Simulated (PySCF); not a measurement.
# UCCSDT/STO-6G run of SnH2Cl (SMILES [Cl][SnH2])

What is the vertical ionisation energy of SnH2Cl at UCCSDT/STO-6G? The job is set up through a Python script.

The results are computed with PySCF 2.14.0.

4 further runs of the same task are left out: 4 set aside as unsound or not needed.

## (1) The molecule

SnH2Cl has 4 atoms, charge 0, and is taken as a doublet. As SMILES, `[Cl][SnH2]`. Geometry: relaxed at PBE0-D4/def2-TZVP.

Bond lengths: Cl1–Sn2 2.343 Å, Sn2–H3 1.723 Å, Sn2–H4 1.723 Å. Angles: Cl1–Sn2–H3 105.0°, Cl1–Sn2–H4 105.0°, H3–Sn2–H4 111.9°.

## (2) The energy at UCCSDT/STO-6G

File job.py:

```python
from pyscf import gto, scf, cc

mol = gto.M(
    atom='''
Cl    -3.557598     0.752867    -1.105490
Sn     0.718096    -0.339395    -0.750410
H      0.779512    -2.834589     1.340950
H      2.164681     2.307356     0.476400
''',
    basis='sto-6g',
    verbose=3,
    max_memory=1860,
    unit='bohr',
    spin=1,
)

mf = scf.UHF(mol)
mf.conv_tol = 1e-10
mf.kernel()
if not mf.converged:
    mf = mf.newton().run(mf.mo_coeff, mf.mo_occ)

mycc = cc.CCSDT(mf, frozen=23)
mycc.kernel()
etot = mycc.e_tot
print('E(%s) = %.9f' % ('CCSDT', etot))
```

On the command line:

```bash
$ OMP_NUM_THREADS=1 python job.py
```

The log of the run:

```text
converged SCF energy = -6453.52984055339  <S^2> = 0.75267091  2S+1 = 2.0026691
_make_eris_incore_UCCSDT

WARN: A large `blksize_v_aaa` is being used, which may cause large memory consumption
      for storing contraction intermediates. If memory is sufficient, consider using
      `pyscf.cc.uccsdt_highm.UCCSDT` instead.

WARN: A large `blksize_v_aab` is being used, which may cause large memory consumption
      for storing contraction intermediates. If memory is sufficient, consider using
      `pyscf.cc.uccsdt_highm.UCCSDT` instead.

UCCSDT converged
E(UCCSDT) = -6453.576428189341   E_corr = -0.04658763595426198
E_corr(same-spin) = -0.00157574079346065
E_corr(oppo-spin) = -0.0450118951608013
E(CCSDT) = -6453.576428189
```

It took 3.9 s on 1 thread of Arm Neoverse V2, shared host; peak memory 0.12 GiB.

## (3) The singlet cation, same level

File geometry.xyz:

```xyz
4
ClH2Sn
Cl    -1.882600     0.398400    -0.585000
Sn     0.380000    -0.179600    -0.397100
H      0.412500    -1.500000     0.709600
H      1.145500     1.221000     0.252100
```

File job.py:

```python
from pyscf import gto, cc

system = gto.M(
    atom='geometry.xyz',
    verbose=3,
    charge=1,
    basis='sto-6g',
    spin=0,
    max_memory=1860,
)

calc0 = system.RHF()
calc0.conv_tol = 1e-10
calc0.kernel()
if not calc0.converged:
    calc0 = calc0.newton().run(calc0.mo_coeff, calc0.mo_occ)

mycc = cc.CCSDT(calc0, frozen=23)
mycc.kernel()
e_final = mycc.e_tot
print(f'total energy: {e_final:.8f} hartree')
```

On the command line:

```bash
$ OMP_NUM_THREADS=1 python job.py
```

The log of the run:

```text
converged SCF energy = -6453.29398795255
_make_eris_incore_RCCSDT

WARN: A large `blksize` is being used, which may cause large memory consumption
      for storing contraction intermediates. If memory is sufficient, consider using
      `pyscf.cc.rccsdt_highm.RCCSDT` instead.

RCCSDT converged
E(RCCSDT) = -6453.361092970266   E_corr = -0.06710501771837445
E_corr(same-spin) = -0.00498871680257565
E_corr(oppo-spin) = -0.0621163009157988
total energy: -6453.36109297 hartree
```

It took 3.3 s on 1 thread of Arm Neoverse V2, shared host; peak memory 0.13 GiB.

## (4) Results

At UCCSDT/STO-6G, 23 core orbitals frozen:

```
                                                                  quantity           value
                                              doublet SnH2Cl: total energy  -6453.57643 Eh
                      doublet SnH2Cl: dipole moment (Hartree–Fock density)          4.01 D
doublet SnH2Cl: HOMO energy (Hartree–Fock orbitals) (highest over α and β)        -6.74 eV
 doublet SnH2Cl: LUMO energy (Hartree–Fock orbitals) (lowest over α and β)         3.86 eV
              doublet SnH2Cl: correlation energy (23 core orbitals frozen)       -46.6 mEh
                         doublet SnH2Cl: ⟨S²⟩ of the reference determinant           0.753
                                             doublet SnH2Cl: T1 diagnostic           0.005
                                              singlet cation: total energy  -6453.36109 Eh
                       singlet cation: HOMO energy (Hartree–Fock orbitals)       -16.07 eV
                       singlet cation: LUMO energy (Hartree–Fock orbitals)        -5.96 eV
                     singlet cation: HOMO–LUMO gap (Hartree–Fock orbitals)        10.11 eV
              singlet cation: correlation energy (23 core orbitals frozen)       -67.1 mEh
                                             singlet cation: T1 diagnostic           0.021
                        vertical ionisation energy (to the singlet cation)        5.860 eV
```

**Reading.** Removing an electron at fixed nuclei costs 5.86 eV (565 kJ/mol). Only the singlet of the ionised species was computed; a triplet could lie lower. In a minimal basis such a difference can be off by several eV, whatever the method. Mulliken charges (doublet SnH2Cl) of the mean-field density run from -0.47 on Cl1 to +0.80 on Sn2; they depend strongly on the basis. Relativity is left out (doublet SnH2Cl) although the molecule holds a heavy atom. The T1 diagnostic (singlet cation) of 0.021 is above the customary mark for such species, so a single reference may not serve.
